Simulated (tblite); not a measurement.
# IPEA1-xTB (ALPB nitromethane, scan kind bond) run of GeN2H4F2 (SMILES [NH2][Ge]([NH2])([F])[F])

Aim: the energy along one coordinate of GeN2H4F2. Input form: a Python script.

The results are computed with tblite 0.8.0.

5 further runs of the same task are left out: 3 that didn't finish, 2 set aside as unsound or not needed.

**1. The system as given**

GeN2H4F2 has 9 atoms, charge 0, and is taken as a singlet. SMILES: `[NH2][Ge]([NH2])([F])[F]`. Geometry: relaxed at PBE0-D4/def2-TZVP. This is one conformer, not always the lowest.

Bond lengths: N1–Ge2 1.794 Å, Ge2–N3 1.794 Å, Ge2–F4 1.728 Å, Ge2–F5 1.728 Å, N1–H6 1.009 Å, N1–H7 1.009 Å, N3–H8 1.009 Å, N3–H9 1.009 Å. Some angles: N1–Ge2–N3 111.5°, N1–Ge2–F4 116.3°, N1–Ge2–F5 105.0°, N3–Ge2–F4 105.0°, N3–Ge2–F5 116.3°, F4–Ge2–F5 102.8°, Ge2–N1–H6 115.9°, Ge2–N1–H7 115.5°, Ge2–N3–H8 115.5°, Ge2–N3–H9 115.8°.

**2. An energy scan at IPEA1-xTB (ALPB nitromethane, scan kind bond)**

Contents of job.py:

```python
import json
import numpy as np
from tblite.interface import Calculator

symbols = ["N", "Ge", "N", "F", "F", "H", "H", "H", "H"]
numbers = np.array([7, 32, 7, 9, 9, 1, 1, 1, 1])
positions = np.array([  # bohr
    [-0.675010, 2.779031, -0.818062],
    [0.247743, -0.480557, -0.701277],
    [0.167808, -1.681100, 2.467604],
    [-1.568662, -2.563413, -2.439636],
    [3.134678, -0.596020, -2.221751],
    [-2.436046, 3.167370, -0.198799],
    [-0.327112, 3.670982, -2.467226],
    [0.308970, -3.575740, 2.630499],
    [1.314682, -0.808614, 3.716335],
])

calculator = Calculator("IPEA1-xTB", numbers, positions, charge=0, uhf=0)
calculator.set("verbosity", 0)
calculator.add("alpb-solvation", "nitromethane")
i, k, moving = 1, 4, [4]
axis = (positions[k] - positions[i]) / np.linalg.norm(positions[k] - positions[i])
r0 = np.linalg.norm(positions[k] - positions[i])
lengths = np.linspace(1.38, 3.46, 15)  # angstrom
result, energies, frames, grads = None, [], [], []
for r in lengths:
    x = positions.copy()
    x[moving] += axis * (r / 0.529177210903 - r0)
    calculator.update(x)
    result = calculator.singlepoint(result)
    energies.append(float(result.get('energy')))
    frames.append(x.tolist())
    grads.append(result.get('gradient').tolist())
energies = np.array(energies)
print(f"rigid scan of the {symbols[i]}{i + 1}-{symbols[k]}{k + 1} distance")
print("  r/angstrom    E/Eh          dE/(kJ/mol)")
for r, e in zip(lengths, energies):
    print(f"{r:10.4f} {e:15.8f} {(e - energies.min()) * 2625.4996:12.4f}")
print(f"lowest point at {lengths[energies.argmin()]:.4f} angstrom")
out = {k: np.asarray(result.get(k)).tolist() for k in ("energy", "gradient", "charges", "dipole", "orbital-energies", "orbital-occupations")}
out.update(symbols=symbols, positions=(positions * 0.529177210903).tolist(), scan_values=lengths.tolist(), scan_energies=energies.tolist(), frames=frames, grads=grads)
json.dump(out, open("results.json", "w"))
```

Launch:

```bash
$ python job.py
```

The log of the run:

```text
rigid scan of the Ge2-F5 distance
  r/angstrom    E/Eh          dE/(kJ/mol)
    1.3800    -22.87188953     271.7741
    1.5286    -22.95215872      61.0274
    1.6771    -22.97376694       4.2950
    1.8257    -22.97540282       0.0000
    1.9743    -22.96911323      16.5133
    2.1229    -22.95839533      44.6532
    2.2714    -22.94479414      80.3631
    2.4200    -22.93056636     117.7181
    2.5686    -22.91747697     152.0843
    2.7171    -22.90586477     182.5721
    2.8657    -22.89561288     209.4885
    3.0143    -22.88658296     233.1965
    3.1629    -22.87866219     253.9925
    3.3114    -22.87174042     272.1656
    3.4600    -22.86571083     287.9963
lowest point at 1.8257 angstrom
```

Run time: 0.14 s. Hardware: 1 thread of Intel Xeon 6975P-C (Granite Rapids), shared host.

The scan, from its lowest point:

| Ge2–F5 (Å) | energy (kJ/mol) |
| --- | --- |
| 1.380 | 271.8 |
| 1.529 | 61.0 |
| 1.677 | 4.3 |
| 1.826 | 0.0 |
| 1.974 | 16.5 |
| 2.123 | 44.7 |
| 2.271 | 80.4 |
| 2.420 | 117.7 |
| 2.569 | 152.1 |
| 2.717 | 182.6 |
| 2.866 | 209.5 |
| 3.014 | 233.2 |
| 3.163 | 254.0 |
| 3.311 | 272.2 |
| 3.460 | 288.0 |
